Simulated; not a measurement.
# triplet SnO: levels of theory compared

We compute a comparison of 3 runs (UHF/STO-3G, U-wB97M-V/STO-3G, UB2PLYP/STO-3G) of triplet SnO. 

The results are computed with an electronic-structure code.

53 further runs of the same task are left out: 19 that didn't finish, 34 set aside as unsound or not needed.

**1. The structure to begin with**

SnO has 2 atoms, charge 0, and is taken as a triplet. SMILES of the parent species: `[O]=[Sn]`. The coordinates come from a PBE0-D4/def2-TZVP relaxation. That shape belongs to the parent species and isn't relaxed for this state.

Bond lengths: O1–Sn2 1.818 Å.

**2. A single-point energy at UHF/STO-3G (run 1)**

Contents of in.yaml:

```yaml
crystal:
  periodic: [false, false, false]
  atoms:
    - {symbol: O, position_ang: [-0.000000, 0.000000, -0.007080]}
    - {symbol: Sn, position_ang: [0.000000, -0.000000, 1.810660]}
basis:
  gaussian:
    orbitals: STO-3G
total_charge: 0
magnetization:
  spin_polarized: true
  initial_magnetization: 2
hamiltonian:
  xc: hf
accuracy: high
```

Command:

```sh
dft run in.yaml --threads 1 --pin off --max-ram 3480MiB --events-out events.jsonl --progress --plain --runs-dir runs
```

Output:

```text
Warning: RAYON_NUM_THREADS=1 ignored (pool sized by the plan → 1); use --threads N
Functional definition: HF
  name "HF"
  exchange = exact_x
  correlation = 0
568 factors; integrals over basis functions are off by at most 5.0e-9 eV
mean field evaluation 1: about -164271.2254 eV, gradient 1.7e1 eV
mean field evaluation 2: about -164271.3071 eV, gradient 1.7e1 eV
mean field evaluation 4: about -164274.5474 eV, gradient 3.1e0 eV
mean field evaluation 8: about -164275.0150 eV, gradient 1.1e-1 eV
mean field evaluation 16: about -164275.0163 eV, gradient 2.1e-8 eV
mean field evaluation 32: about -164275.5128 eV, gradient 1.5e0 eV
mean field evaluation 64: about -164276.2401 eV, gradient 6.0e-1 eV
mean field evaluation 96: about -164268.5092 eV, gradient 1.1e1 eV
mean field evaluation 128: about -164275.8814 eV, gradient 1.5e-2 eV
mean field evaluation 160: about -164274.2504 eV, gradient 2.1e0 eV
mean field evaluation 192: about -164275.0163 eV, gradient 9.6e-7 eV
mean field -164276.24649859 eV, -6037.0407083840 hartree, gradient 5.6e-9 eV, S^2 2.009253; 11 other end points of the search recorded, 0 dependent functions left out
reference -164276.24649859 eV, -6037.0407083840 hartree; 30, 28 occupied and 2, 4 virtual orbitals, 568 factors
Total energy: -164276.24649859 eV, -6037.0407083840 hartree
```

Run time: 1.7 s. Hardware: 1 thread of Arm Neoverse V2, shared host; peak memory 0.1 GiB.

**3. A single-point energy at U-wB97M-V/STO-3G (run 2)**

Contents of job.yaml:

```yaml
basis:
  gaussian: {orbitals: STO-3G}
crystal:
  periodic: [false, false, false]
  atoms:
    - {symbol: O, position_ang: [-0.000000, 0.000000, -0.007080]}
    - {symbol: Sn, position_ang: [0.000000, -0.000000, 1.810660]}
hamiltonian: {xc: {name: wB97M-V}}
accuracy: high
magnetization: {spin_polarized: true, initial_magnetization: 2}
```

Command:

```sh
dft run job.yaml --threads 1 --pin off --max-ram 3480MiB --events-out events.jsonl --progress --plain --runs-dir runs
```

Output (excerpt; [...] marks lines left out):

```text
Warning: RAYON_NUM_THREADS=1 ignored (pool sized by the plan → 1); use --threads N
Functional definition: wB97M-V
  name "wB97M-V"
[...]
  gx(w, u) = 1 - cx + cx01*u + cx10*w
  gss(w, u) = css00 + css04*u^4 + css10*w + css20*w^2 + css43*w^4*u^3
  gos(w, u) = cos00 + cos10*w + (cos20 + cos21*u)*w^2 + (cos60 + cos61*u)*w^6
[...]
      + integral(e_c_pw_mod_opposite_spin*gos(b97_w_opposite, b97_u_opposite)) + vv10(b, c)
568 factors; integrals over basis functions are off by at most 5.0e-9 eV
117 factors; integrals over basis functions are off by at most 7.4e-10 eV
[...]
mean field -164342.03915847 eV, -6039.4585440386 hartree, gradient 8.5e-9 eV, S^2 2.005264; 3 other end points of the search recorded, 0 dependent functions left out
reference -164342.03916028 eV, -6039.4585441053 hartree; 30, 28 occupied and 2, 4 virtual orbitals, 568 factors
Total energy: -164342.03916028 eV, -6039.4585441053 hartree
```

Run time: 46 s. Hardware: 1 thread of Arm Neoverse V2, shared host; peak memory 0.44 GiB.

**4. A single-point energy at UB2PLYP/STO-3G (run 3)**

Contents of job.yaml:

```yaml
crystal:
  periodic: [false, false, false]
  atoms:
    - {symbol: O, position_ang: [-0.000000, 0.000000, -0.007080]}
    - {symbol: Sn, position_ang: [0.000000, -0.000000, 1.810660]}
basis:
  gaussian:
    orbitals: STO-3G
magnetization:
  spin_polarized: true
  initial_magnetization: 2
hamiltonian:
  xc: {name: B2PLYP}
correlation:
  frozen_orbitals: {O: 1, Sn: 18}
accuracy: high
```

Command:

```sh
dft run job.yaml --threads 1 --pin off --max-ram 3480MiB --events-out events.jsonl --progress --plain --runs-dir runs
```

Output (excerpt; [...] marks lines left out):

```text
Warning: RAYON_NUM_THREADS=1 ignored (pool sized by the plan → 1); use --threads N
Functional definition: B2PLYP
  name "B2PLYP"
[...]
568 factors; integrals over basis functions are off by at most 5.0e-9 eV
[...]
mean field -164323.43047899 eV, -6038.7746876812 hartree, gradient 5.6e-8 eV, S^2 2.006616; 8 other end points of the search recorded, 0 dependent functions left out
19 core orbitals not correlated: weight in the atoms' cores, before any rotation towards them, 1.000 or more for the frozen orbitals, at most 0.000 for the correlated occupied ones
reference -164323.43049325 eV, -6038.7746882053 hartree; 11, 9 occupied and 2, 4 virtual orbitals, 568 factors
second order -1.56866662 eV of doubles, -0.00000000 eV of singles
Total energy: -164323.85403324 eV, -6038.7902530127 hartree
```

Wall time 7.2 s (1 thread of Arm Neoverse V2, shared host); peak memory 0.15 GiB.

**5. The series**

```csv
run,level,frozen core orbitals,energy (Eh),⟨S²⟩,wall time
1,UHF/STO-3G,–,-6037.040708,2.009,1.7 s
2,U-wB97M-V/STO-3G,–,-6039.458544,2.005,46 s
3,UB2PLYP/STO-3G,19,-6038.790253,2.007,7.2 s
```

**6. What came out**

| quantity | value |
| --- | --- |
| run 3: total energy | -6038.79025 Eh |
| run 3: ⟨S²⟩ | 2.007 |

**Reading.** Totals of different functionals can't be ranked against each other. In runs 1, 2, 3 the basis is minimal, so the values are rough. In runs 1, 2, 3 relativity is left out where basis or elements ask for it. All runs together took 55 s, the longest 46 s.
